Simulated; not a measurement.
# Hf3Re: a trial structure relaxed, part 2 of 3

Aim: relax Hf3Re from this start, Na3As type (P6_3/mmc, No. 194), and see where it ends.

DFT PBE, scalar-relativistic, plane waves, PAW.

### 3 Rough relaxation on the coarse mesh


Changes to input.yaml since step 2:

```diff
@@ -27 +27,6 @@
   eigenvalues: true
+relax:
+  adjacent_minimum: "off"
+  f_tol: 0.04
+  max_steps: 70
+  cell: { stress_tol: 0.4 }
```

On the command line:

```
> dft run input.yaml --threads 1 --pin off --max-ram 2560MiB --backend cpu --events-out ev --progress --plain --runs-dir out
```

Log:

```text
Warning: RAYON_NUM_THREADS=1 ignored (pool sized by the plan → 1); use --threads N
Engine: dft, x86_64-unknown-linux-gnu
Pseudopotentials: kind: paw
Pseudopotential: Hf, paw, valence charge 26, recommended cutoff 420 eV (normal), Hf.paw
Pseudopotential: Re, paw, valence charge 15, recommended cutoff 420 eV (normal), Re.paw
Functional definition: PBE
  parameter kappa = 0.804
  parameter beta = 0.06672455060314922
  exchange = pbe_x(kappa = kappa, mu = beta*pi^2/3)
  correlation = pbe_c(beta = beta)
Crystal: 8 atoms, lattice volume = 169.062 Å³
Basis set: ecut = 420 eV, 3269 PW (Γ), exchange–correlation on 72×72×120 points (8 copies of the dense FFT grid, shifted against one another)
Bands: 112, of which v1, the nominal top of the filled ones, is band 93 counted from 1 (92 counted from 0)
Symmetry: 24 space group operations
Space group: P63/mmc (ITA 194), of the structure as read, at distance tolerance 5.5e-5 Å
k-points: 14 of 72
Non-local potential: Hf, projectors of the file, l = 0: 3, l = 1: 2, l = 2: 2, l = 3: 3
Non-local potential: Re, projectors of the file, l = 0: 3, l = 1: 2, l = 2: 2, l = 3: 1
PAW form: soft (Blöchl's): semilocal exchange-correlation on the pseudo side does not see the compensation charge
PAW one-centre angular grid: Hf, 590 points (default); XC on 64 Gauss nodes
PAW one-centre angular grid: Re, 590 points (default); XC on 64 Gauss nodes
Initial density: superposition of atomic densities (neutral atoms: chi_scale 0, normalization atom), corrected by the library's trained network
Initial wavefunctions: pseudopotential atomic-orbital guess
Functional: x = pbe(κ = 0.804, μ = 0.2195149727645171), c = pbe(β = 0.06672455060314922)
SCF iter   1: F=—  HF=-116063.715585 eV  |F-HF|=—  |Δ(HF+E_count)|=         —  Δρ=7.95e-3  dr2=2.16e-1  ethr=1.77e-3  ⟨swp⟩=4.7  Hψ=4533  notcnv=0
preconditioner: auto → Kerker (q_TF=auto, 2.772 Å⁻¹)  [metal: Δε(μ)=0.012 eV  Ē_g=16.133 eV  σ=0.100 eV  W_gap=0.07  n_scr=66 (ndim 8)  ℏωp=35.9 eV  f_vac=0.000  D(μ)=11.56/eV (n_scr^D=134)]
SCF iter   2: F=—  HF=-116063.699154 eV  |F-HF|=—  |Δ(HF+E_count)|=   1.64e-2  Δρ=4.43e-3  dr2=6.60e-2  ethr=1.16e-4  ⟨swp⟩=1.0  Hψ=1806  notcnv=0  defer=19
SCF iter   3: F=—  HF=-116063.691832 eV  |F-HF|=—  |Δ(HF+E_count)|=   7.32e-3  Δρ=7.42e-4  dr2=1.72e-3  ethr=3.55e-5  ⟨swp⟩=2.0  Hψ=1667  notcnv=0  defer=19
SCF iter   4: F=—  HF=-116063.691651 eV  |F-HF|=—  |Δ(HF+E_count)|=   1.81e-4  Δρ=5.01e-4  dr2=5.26e-4  ethr=9.27e-7  ⟨swp⟩=2.0  Hψ=2672  notcnv=0  defer=19
SCF iter   5: F=—  HF=-116063.691333 eV  |F-HF|=—  |Δ(HF+E_count)|=   3.18e-4  Δρ=2.00e-4  dr2=1.16e-4  ethr=2.83e-7  ⟨swp⟩=2.2  Hψ=2193  notcnv=0  defer=19
SCF iter   6: F=—  HF=-116063.691296 eV  |F-HF|=—  |Δ(HF+E_count)|=   3.70e-5  Δρ=4.51e-5  dr2=5.64e-6  ethr=6.23e-8  ⟨swp⟩=2.0  Hψ=2478  notcnv=0  defer=19
SCF iter   7: F=—  HF=-116063.691220 eV  |F-HF|=—  |Δ(HF+E_count)|=   7.60e-5  Δρ=2.12e-5  dr2=1.08e-6  ethr=3.03e-9  ⟨swp⟩=2.1  Hψ=2699  notcnv=0  defer=19
SCF iter   8: F=—  HF=-116063.691219 eV  |F-HF|=—  |Δ(HF+E_count)|=   1.34e-6  Δρ=1.05e-5  dr2=2.01e-7  ethr=5.79e-10  ⟨swp⟩=2.6  Hψ=2731  notcnv=0  defer=19
SCF iter   9: F=-116063.691219 eV  HF=-116063.691219 eV  |F-HF|=3.73e-9  |Δ(HF+E_count)|=   2.06e-8  Δρ=2.82e-6  dr2=1.06e-8  ethr=5.38e-11  ⟨swp⟩=8.9  Hψ=6610  notcnv=0
SCF 1 converged in 9 iterations: F = -116063.691219 eV  dr2 = 1.06e-8
relax step   1: F+E_penalty+E_count = -116063.69121852 eV  Δ(F+E_penalty+E_count) = +0.000e0 eV  max|allowed force component| = 9.954e-1 eV/Å  Δτ_max = 0.0000 Å  P = -0.315 GPa  Ω = 169.062 Å³  (9 SCF iters, dr2 threshold 1.00e-7 eV, accepted)
Crystal: 8 atoms, lattice volume = 166.075 Å³
Basis set: ecut = 420 eV, 3215 PW (Γ), exchange–correlation on 72×72×120 points (8 copies of the dense FFT grid, shifted against one another)
Initial density: handed on by an earlier stage of this run
Initial wavefunctions: those handed on with the density
iter 1 solved again at ethr=4.35e-4 eV; its pass at ethr=3.10e-3 eV (dr2=8.09e-1 eV) is discarded
SCF iter   1: F=—  HF=-116063.822940 eV  |F-HF|=—  |Δ(HF+E_count)|=         —  Δρ=1.56e-2  dr2=8.11e-1  ethr=4.35e-4  ⟨swp⟩=1.9  Hψ=7072  notcnv=0
preconditioner: auto → Kerker (q_TF=auto, 2.780 Å⁻¹)  [metal: Δε(μ)=0.005 eV  Ē_g=16.145 eV  σ=0.100 eV  W_gap=0.03  n_scr=66 (ndim 8)  ℏωp=36.2 eV  f_vac=0.000  D(μ)=13.08/eV (n_scr^D=136)]
SCF iter   2: F=—  HF=-116063.710563 eV  |F-HF|=—  |Δ(HF+E_count)|=   1.12e-1  Δρ=9.27e-3  dr2=3.05e-1  ethr=4.35e-4  ⟨swp⟩=1.6  Hψ=1588  notcnv=0
SCF iter   3: F=—  HF=-116063.637847 eV  |F-HF|=—  |Δ(HF+E_count)|=   7.27e-2  Δρ=1.45e-3  dr2=8.13e-3  ethr=1.64e-4  ⟨swp⟩=2.0  Hψ=2100  notcnv=0
SCF iter   4: F=—  HF=-116063.635340 eV  |F-HF|=—  |Δ(HF+E_count)|=   2.51e-3  Δρ=1.06e-3  dr2=3.83e-3  ethr=4.37e-6  ⟨swp⟩=2.1  Hψ=2868  notcnv=0
SCF iter   5: F=—  HF=-116063.633929 eV  |F-HF|=—  |Δ(HF+E_count)|=   1.41e-3  Δρ=4.22e-4  dr2=6.51e-4  ethr=2.06e-6  ⟨swp⟩=2.0  Hψ=2403  notcnv=0
SCF iter   6: F=—  HF=-116063.633572 eV  |F-HF|=—  |Δ(HF+E_count)|=   3.57e-4  Δρ=1.07e-4  dr2=4.35e-5  ethr=3.50e-7  ⟨swp⟩=2.0  Hψ=2835  notcnv=0
SCF iter   7: F=—  HF=-116063.633558 eV  |F-HF|=—  |Δ(HF+E_count)|=   1.44e-5  Δρ=5.80e-5  dr2=7.44e-6  ethr=2.34e-8  ⟨swp⟩=2.0  Hψ=2834  notcnv=0
SCF iter   8: F=—  HF=-116063.633547 eV  |F-HF|=—  |Δ(HF+E_count)|=   1.08e-5  Δρ=1.69e-5  dr2=4.47e-7  ethr=4.30e-10  ⟨swp⟩=4.6  Hψ=7647  notcnv=0
SCF iter   9: F=-116063.633547 eV  HF=-116063.633547 eV  |F-HF|=2.19e-7  |Δ(HF+E_count)|=   5.60e-7  Δρ=7.97e-6  dr2=1.49e-7  ethr=2.40e-10  ⟨swp⟩=5.1  Hψ=5634  notcnv=0
SCF 2 converged in 9 iterations: F = -116063.633547 eV  dr2 = 1.49e-7
relax step   2: F+E_penalty+E_count = -116063.63354723 eV  Δ(F+E_penalty+E_count) = +5.767e-2 eV  max|allowed force component| = 9.391e-1 eV/Å  Δτ_max = 0.1526 Å  P = +3.296 GPa  Ω = 166.075 Å³  energy of the carried Pulay correction = +1.282e-3 eV  (9 SCF iters, dr2 threshold 8.00e-7 eV, rejected (line search))
Crystal: 8 atoms, lattice volume = 169.961 Å³
Basis set: ecut = 420 eV, 3293 PW (Γ), exchange–correlation on 72×72×120 points (8 copies of the dense FFT grid, shifted against one another)
iter 1 solved again at ethr=1.09e-4 eV; its pass at ethr=3.10e-3 eV (dr2=2.03e-1 eV) is discarded
SCF iter   1: F=—  HF=-116063.870859 eV  |F-HF|=—  |Δ(HF+E_count)|=         —  Δρ=7.92e-3  dr2=1.97e-1  ethr=1.09e-4  ⟨swp⟩=1.2  Hψ=6847  notcnv=0
preconditioner: auto → Kerker (q_TF=auto, 2.770 Å⁻¹)  [metal: Δε(μ)=0.010 eV  Ē_g=16.144 eV  σ=0.100 eV  W_gap=0.05  n_scr=66 (ndim 8)  ℏωp=35.8 eV  f_vac=0.000  D(μ)=14.92/eV (n_scr^D=172)]
SCF iter   2: F=—  HF=-116063.843617 eV  |F-HF|=—  |Δ(HF+E_count)|=   2.72e-2  Δρ=4.63e-3  dr2=7.15e-2  ethr=1.06e-4  ⟨swp⟩=1.0  Hψ=1568  notcnv=0
SCF iter   3: F=—  HF=-116063.827313 eV  |F-HF|=—  |Δ(HF+E_count)|=   1.63e-2  Δρ=6.26e-4  dr2=1.37e-3  ethr=3.84e-5  ⟨swp⟩=2.0  Hψ=1937  notcnv=0
SCF iter   4: F=—  HF=-116063.826991 eV  |F-HF|=—  |Δ(HF+E_count)|=   3.22e-4  Δρ=4.57e-4  dr2=6.47e-4  ethr=7.35e-7  ⟨swp⟩=2.0  Hψ=2846  notcnv=0
SCF iter   5: F=—  HF=-116063.826742 eV  |F-HF|=—  |Δ(HF+E_count)|=   2.48e-4  Δρ=1.91e-4  dr2=1.21e-4  ethr=3.48e-7  ⟨swp⟩=2.1  Hψ=2463  notcnv=0
SCF iter   6: F=—  HF=-116063.826676 eV  |F-HF|=—  |Δ(HF+E_count)|=   6.67e-5  Δρ=4.51e-5  dr2=8.69e-6  ethr=6.50e-8  ⟨swp⟩=2.0  Hψ=2847  notcnv=0
SCF iter   7: F=—  HF=-116063.826495 eV  |F-HF|=—  |Δ(HF+E_count)|=   1.81e-4  Δρ=1.77e-5  dr2=7.67e-7  ethr=4.67e-9  ⟨swp⟩=2.0  Hψ=2845  notcnv=0
SCF iter   8: F=—  HF=-116063.826494 eV  |F-HF|=—  |Δ(HF+E_count)|=   9.80e-7  Δρ=9.36e-6  dr2=1.27e-7  ethr=4.12e-10  ⟨swp⟩=2.4  Hψ=2883  notcnv=0
SCF iter   9: F=—  HF=-116063.826494 eV  |F-HF|=—  |Δ(HF+E_count)|=   2.81e-9  Δρ=4.26e-6  dr2=3.32e-8  ethr=6.81e-11  ⟨swp⟩=2.0  Hψ=2771  notcnv=0
SCF iter  10: F=-116063.826494 eV  HF=-116063.826494 eV  |F-HF|=4.95e-10  |Δ(HF+E_count)|=   1.88e-9  Δρ=1.13e-6  dr2=1.87e-9  ethr=2.75e-12  ⟨swp⟩=3.1  Hψ=6698  notcnv=0
SCF 3 converged in 10 iterations: F = -116063.826494 eV  dr2 = 1.87e-9
relax step   3: F+E_penalty+E_count = -116063.82649391 eV  Δ(F+E_penalty+E_count) = -1.353e-1 eV  max|allowed force component| = 3.672e-2 eV/Å  Δτ_max = 0.0744 Å  P = -0.773 GPa  Ω = 169.961 Å³  energy of the carried Pulay correction = -3.810e-4 eV  (10 SCF iters, accepted)
[... 10 lines left out ...]
relax step   4: F+E_penalty+E_count = -116063.82931503 eV  Δ(F+E_penalty+E_count) = -2.821e-3 eV  max|allowed force component| = 2.234e-2 eV/Å  Δτ_max = 0.0027 Å  P = +0.371 GPa  Ω = 168.493 Å³  energy of the carried Pulay correction = +2.426e-4 eV  (6 SCF iters, dr2 threshold 8.00e-7 eV, accepted)
Initial wavefunctions: pseudopotential atomic-orbital guess (no wavefunctions were taken with the density)
iter 1 solved again at ethr=2.12e-8 eV; its pass at ethr=3.10e-3 eV (dr2=3.94e-5 eV) is discarded
SCF iter   1: F=—  HF=-116063.829215 eV  |F-HF|=—  |Δ(HF+E_count)|=         —  Δρ=1.21e-5  dr2=1.82e-7  ethr=2.12e-8  ⟨swp⟩=3.6  Hψ=9389  notcnv=0
preconditioner: auto → Kerker (q_TF=auto, 2.774 Å⁻¹)  [metal: Δε(μ)=0.048 eV  Ē_g=16.142 eV  σ=0.100 eV  W_gap=0.26  n_scr=66 (ndim 8)  ℏωp=36.0 eV  f_vac=0.000  D(μ)=13.71/eV (n_scr^D=148)]
SCF iter   2: F=—  HF=-116063.829051 eV  |F-HF|=—  |Δ(HF+E_count)|=   1.64e-4  Δρ=7.21e-6  dr2=8.04e-8  ethr=9.76e-11  ⟨swp⟩=2.5  Hψ=2917  notcnv=0
SCF iter   3: F=—  HF=-116063.829051 eV  |F-HF|=—  |Δ(HF+E_count)|=   2.59e-9  Δρ=3.36e-6  dr2=2.11e-8  ethr=4.32e-11  ⟨swp⟩=2.5  Hψ=2828  notcnv=0
iter 4 did not close the SCF: its close was put off for the readings that it lacked (scf_convergence_deferred on its scf_iter line)
SCF iter   4: F=-116063.829051 eV  HF=-116063.829051 eV  |F-HF|=1.48e-9  |Δ(HF+E_count)|=   1.43e-9  Δρ=1.14e-6  dr2=3.72e-9  ethr=1.13e-11  ⟨swp⟩=2.0  Hψ=2342  notcnv=0
iter 5 did not close the SCF: its close was put off for the readings that it lacked (scf_convergence_deferred on its scf_iter line)
SCF iter   5: F=-116063.829051 eV  HF=-116063.829051 eV  |F-HF|=1.02e-10  |Δ(HF+E_count)|=  6.40e-10  Δρ=2.38e-7  dr2=1.50e-10  ethr=2.00e-12  ⟨swp⟩=2.0  Hψ=2048  notcnv=0
SCF iter   6: F=-116063.829051 eV  HF=-116063.829051 eV  |F-HF|=2.91e-11  |Δ(HF+E_count)|=  1.46e-11  Δρ=7.28e-8  dr2=8.43e-12  ethr=1.00e-12  ⟨swp⟩=2.7  Hψ=4477  notcnv=0
SCF 5 converged in 6 iterations: F = -116063.829051 eV  dr2 = 8.43e-12
relax step   5: F+E_penalty+E_count = -116063.82905055 eV  Δ(F+E_penalty+E_count) = +2.645e-4 eV  max|allowed force component| = 2.236e-2 eV/Å  Δτ_max = 0.0000 Å  P = +0.371 GPa  Ω = 168.493 Å³  stress off target by 3.91e-1 GPa  SCF on the basis re-selected at this cell (its energy is not comparable with the rows above)  (6 SCF iters)
basis re-selected at this cell: Δ(F+E_penalty+E_count) = +2.645e-4 eV, ΔP = -0.000 GPa vs the last step (what re-selecting the basis moved, of the pressure what is left beyond the Pulay correction that the steps carried, after the strain that the cell walked since its last selection, with what the two solves' SCF thresholds leave and, on support functions, any second-order correction that the steps lacked; it is no measure of the basis error at this ecutwfc). This SCF's stress stands 3.91e-1 GPa from its target on what of the cell is left free (relax.cell.stress_tol is 4.00e-1 GPa) and its largest allowed force component is 2.24e-2 eV/Å (relax.f_tol is 4.00e-2 eV/Å): within both
SCF converged after 6 iterations
Free energy (F): -116063.829051 eV
Harris-Foulkes:  -116063.829051 eV  (|F-HF|=2.91e-11)
Internal energy: -116063.760514 eV  (E = F + TS)
E sigma→0 (E₀):  -116063.794782 eV
Entropy (-TS):   -0.068536 eV (-8.567 meV/atom)
Fermi energy:    19.724690 eV
--- Per-component energies (eV) ---
  E_band       = -45.463643
  E_kinetic    = 3624.043135
  E_local      = -33235.477071  (includes V_loc(G=0)·N_el)
  E_nonlocal   = -7364.707842
  E_hartree    = 15446.173710
  E_xc         = -2607.088814
  E_vxc        = -2203.453037  (∫ρ·V_xc dr)
  E_paw        = -58886.601863  (= ΣΔE_a)
  E_vpaw       = 8241.784187  (= ΣTr[D̂ρ^β])
  E_aug_tail   = -0.000155  (compensation charges beyond the density's cutoff)
  E_ewald      = -33040.101615
  E_smearing   = -0.068536  (= −TS)
  E_closure    = 0.000000  (closes the sum)
  Σ components = -116063.829051   (vs F -116063.829051, Δ=0.00e0)
--- Forces (eV/Å), atoms counted from 1 ---
  atom   1  Hf    -0.00000000    -0.00000000    -0.00000000
  atom   2  Hf     0.00000000     0.00000000     0.00000000
  atom   3  Hf    -0.00000000     0.00000000     0.02235707
  atom   4  Hf     0.00000000    -0.00000000     0.02235707
  atom   5  Hf    -0.00000000     0.00000000    -0.02235707
  atom   6  Hf     0.00000000    -0.00000000    -0.02235707
  atom   7  Re     0.00000000     0.00000000     0.00000000
  atom   8  Re    -0.00000000     0.00000000    -0.00000000
  max |Σ_I F_I| component: 3.24e-17 eV/Å
--- Stress (GPa, compression-positive) ---
        0.390544       0.000000       0.000000
        0.000000       0.390544      -0.000000
        0.000000      -0.000000       0.331043
  P = ⅓ Tr σ = 0.3707 GPa (3.707 kbar)
--- Band table (eV; the first three rows and the last of 14) ---
  k-point 0: bands = ["-59.5989", "-59.5988", "-42.0611", "-42.0580", "-41.9623", "-41.9446", "-41.9151", "-41.8940", "-21.5267", "-21.5267", "-21.5261", "-21.5261", "-21.4809", "-21.4767", "-10.9208", "-10.9208", "-10.8589", "-10.8227", "-10.8150", "-10.8058", "-10.8058", "-10.7951", "-10.7719", "-10.7719", "-10.5996", "-10.5996", "-10.4552", "-10.4552", "-10.4312", "-10.4036", "-10.4036", "-10.3397", "7.9530", "7.9564", "7.9582", "7.9582", "7.9607", "7.9607", "7.9755", "7.9755", "7.9764", "7.9764", "7.9996", "8.0000", "8.0063", "8.0089", "8.0588", "8.0644", "8.0693", "8.0735", "8.0807", "8.0821", "8.0821", "8.0872", "8.0872", "8.0943", "8.0964", "8.0964", "8.0988", "8.0988", "8.1000", "8.1030", "8.1040", "8.1040", "8.1042", "8.1060", "8.1086", "8.1086", "8.1199", "8.1199", "8.1209", "8.1342", "8.1342", "8.1414", "12.2079", "14.3424", "15.6656", "16.5337", "16.9027", "16.9027", "17.3372", "17.3372", "17.3376", "17.3376", "17.6393", "17.6393", "17.7227", "18.4773", "18.4773", "18.6321", "19.2812", "19.2812", "19.8632", "20.3139", "20.3139", "20.5693", "20.5693", "21.0844", "21.0844", "21.7269", "21.7269", "22.7306", "22.8539", "22.9054", "22.9720", "22.9720", "23.7800", "23.7800", "23.9901", "24.4041", "24.4041", "24.7211"]
  k-point 1: bands = ["-59.5989", "-59.5989", "-42.0595", "-42.0595", "-41.9555", "-41.9555", "-41.9025", "-41.9025", "-21.5264", "-21.5264", "-21.5264", "-21.5264", "-21.4790", "-21.4790", "-10.8854", "-10.8854", "-10.8854", "-10.8854", "-10.8284", "-10.8284", "-10.7972", "-10.7972", "-10.6690", "-10.6690", "-10.6690", "-10.6690", "-10.4240", "-10.4240", "-10.4240", "-10.4240", "-10.4070", "-10.4070", "7.9546", "7.9546", "7.9594", "7.9594", "7.9594", "7.9594", "7.9759", "7.9759", "7.9759", "7.9759", "7.9999", "7.9999", "8.0076", "8.0076", "8.0619", "8.0619", "8.0714", "8.0714", "8.0868", "8.0868", "8.0868", "8.0868", "8.0888", "8.0888", "8.0911", "8.0911", "8.0911", "8.0911", "8.1010", "8.1010", "8.1052", "8.1052", "8.1098", "8.1098", "8.1098", "8.1098", "8.1280", "8.1280", "8.1280", "8.1280", "8.1288", "8.1288", "12.9689", "12.9689", "16.8659", "16.8659", "16.8659", "16.8659", "16.9583", "16.9583", "17.8031", "17.8031", "17.8031", "17.8031", "17.9017", "17.9017", "18.8197", "18.8197", "18.8197", "18.8197", "20.0076", "20.0076", "20.6151", "20.6151", "20.6151", "20.6151", "21.1301", "21.1301", "21.1301", "21.1301", "22.5844", "22.5844", "23.4638", "23.4638", "23.4638", "23.4638", "24.5015", "24.5015", "24.5015", "24.5015"]
  k-point 2: bands = ["-59.5989", "-59.5988", "-42.0597", "-42.0573", "-41.9609", "-41.9416", "-41.9189", "-41.8970", "-21.5272", "-21.5265", "-21.5256", "-21.5250", "-21.4807", "-21.4770", "-10.9380", "-10.9343", "-10.8843", "-10.8656", "-10.8503", "-10.8342", "-10.8012", "-10.7811", "-10.7211", "-10.7127", "-10.5904", "-10.5646", "-10.5106", "-10.4465", "-10.4368", "-10.3960", "-10.3714", "-10.3416", "7.9530", "7.9562", "7.9580", "7.9583", "7.9604", "7.9607", "7.9750", "7.9751", "7.9757", "7.9757", "8.0001", "8.0003", "8.0061", "8.0076", "8.0580", "8.0646", "8.0700", "8.0708", "8.0790", "8.0821", "8.0841", "8.0883", "8.0900", "8.0919", "8.0932", "8.0945", "8.0999", "8.1006", "8.1011", "8.1019", "8.1036", "8.1041", "8.1049", "8.1074", "8.1090", "8.1092", "8.1162", "8.1197", "8.1242", "8.1334", "8.1346", "8.1403", "12.5722", "14.5653", "15.7527", "16.4070", "16.8579", "17.0250", "17.0555", "17.3954", "17.3988", "17.4005", "17.4102", "17.6507", "17.7582", "18.1989", "18.6122", "18.8624", "19.2117", "19.6335", "19.6744", "20.1569", "20.3816", "20.4007", "20.4385", "20.9826", "21.1268", "21.6958", "21.9244", "22.7826", "22.8257", "22.8847", "23.0263", "23.1412", "23.3469", "23.4945", "23.6409", "23.8594", "24.3778", "24.5994"]
  k-point 13: bands = ["-59.5988", "-59.5988", "-42.0548", "-42.0548", "-41.9443", "-41.9443", "-41.9190", "-41.9190", "-21.5290", "-21.5290", "-21.5208", "-21.5208", "-21.4791", "-21.4791", "-10.9531", "-10.9531", "-10.9400", "-10.9400", "-10.9278", "-10.9278", "-10.7280", "-10.7280", "-10.6686", "-10.6686", "-10.5353", "-10.5353", "-10.5023", "-10.5023", "-10.4017", "-10.4017", "-10.3412", "-10.3412", "7.9547", "7.9547", "7.9575", "7.9575", "7.9605", "7.9605", "7.9721", "7.9721", "7.9747", "7.9747", "8.0008", "8.0008", "8.0046", "8.0046", "8.0662", "8.0662", "8.0689", "8.0689", "8.0815", "8.0815", "8.0848", "8.0848", "8.0874", "8.0874", "8.0904", "8.0904", "8.0906", "8.0906", "8.0973", "8.0973", "8.1066", "8.1066", "8.1120", "8.1120", "8.1177", "8.1177", "8.1244", "8.1244", "8.1271", "8.1271", "8.1274", "8.1274", "15.6642", "15.6642", "15.7058", "15.7058", "16.2596", "16.2596", "16.4055", "16.4055", "17.4771", "17.4771", "18.2250", "18.2250", "18.4012", "18.4012", "18.7235", "18.7235", "19.5860", "19.5860", "19.6079", "19.6079", "19.7604", "19.7604", "20.5956", "20.5956", "20.8276", "20.8276", "21.2274", "21.2274", "22.1039", "22.1039", "23.1473", "23.1473", "23.1866", "23.1866", "23.7740", "23.7740", "24.2230", "24.2230"]
--- Relaxed structure (4 steps of the walk, 3 accepted, 1 SCFs on fresh bases) ---
  F+E_penalty+E_count = -116063.82905055 eV   max|allowed force component| = 2.236e-2 eV/Å   (the final SCF, on the basis selected at the relaxed cell)
  cell:  # Å, volume = 168.4927 Å³
    - [4.804521317707903, 2.8795269695623297e-11, 1.4539496053078337e-33]
    - [-2.402260658878889, 4.160837514144533, -7.2697480266146345e-34]
    - [2.735477081698869e-33, 0.0, 8.428498760175605]
  atoms:
    - { symbol: Hf, position: [-1.6716672870301026e-34, 3.0251727661984503e-34, 0.25] }
    - { symbol: Hf, position: [2.3812038933383796e-35, -3.284885531489151e-34, 0.75] }
    - { symbol: Hf, position: [0.3333333333333332, 0.6666666666666664, 0.5747850908016733] }
    - { symbol: Hf, position: [0.6666666666666666, 0.3333333333333332, 0.0747850908016733] }
    - { symbol: Hf, position: [0.3333333333333332, 0.6666666666666664, 0.9252149091983266] }
    - { symbol: Hf, position: [0.6666666666666666, 0.3333333333333332, 0.4252149091983267] }
    - { symbol: Re, position: [0.3333333333333332, 0.6666666666666664, 0.25] }
    - { symbol: Re, position: [0.6666666666666666, 0.3333333333333332, 0.75] }
```

It took 2.2 min on 1 thread of Intel Xeon Platinum 8259CL at 2.50GHz (Skylake/Cascade Lake), shared host; peak memory 0.65 GiB.

The steps of the relaxation:

| step | E - E(step 1) (eV/cell) | largest force component (eV/Å) | pressure (GPa) | volume (Å³) |
| --- | --- | --- | --- | --- |
| 1 | 0.0000 | 0.9954 | -0.32 | 169.06 |
| 2 | 0.0577 | 0.9391 | 3.30 | 166.07 |
| 3 | -0.1353 | 0.0367 | -0.77 | 169.96 |
| 4 | -0.1381 | 0.0223 | 0.37 | 168.49 |
| 5 | -0.1378 | 0.0224 | 0.37 | 168.49 |

Step 1 is the start. Step 5 repeats the geometry before it on a plane-wave basis chosen anew for that cell, so its energy need not be comparable with the rows above. Step 2 was tried and not accepted.

|  | before | after | change |
| --- | --- | --- | --- |
| a (Å) | 4.817 | 4.805 | -0.3 % |
| b (Å) | 4.817 | 4.805 | -0.3 % |
| c (Å) | 8.415 | 8.428 | +0.2 % |
| volume (Å³/atom) | 21.13 | 21.06 | -0.3 % |
| shortest distance (Å) | 2.781 | 2.737 | -1.6 % |
| space group (0.01 Å) | P6_3/mmc | P6_3/mmc | same |

Forces and stress were held to the start's 24 operations: a distortion of lower symmetry was not tested.

(Continued in part 3 of 3.)
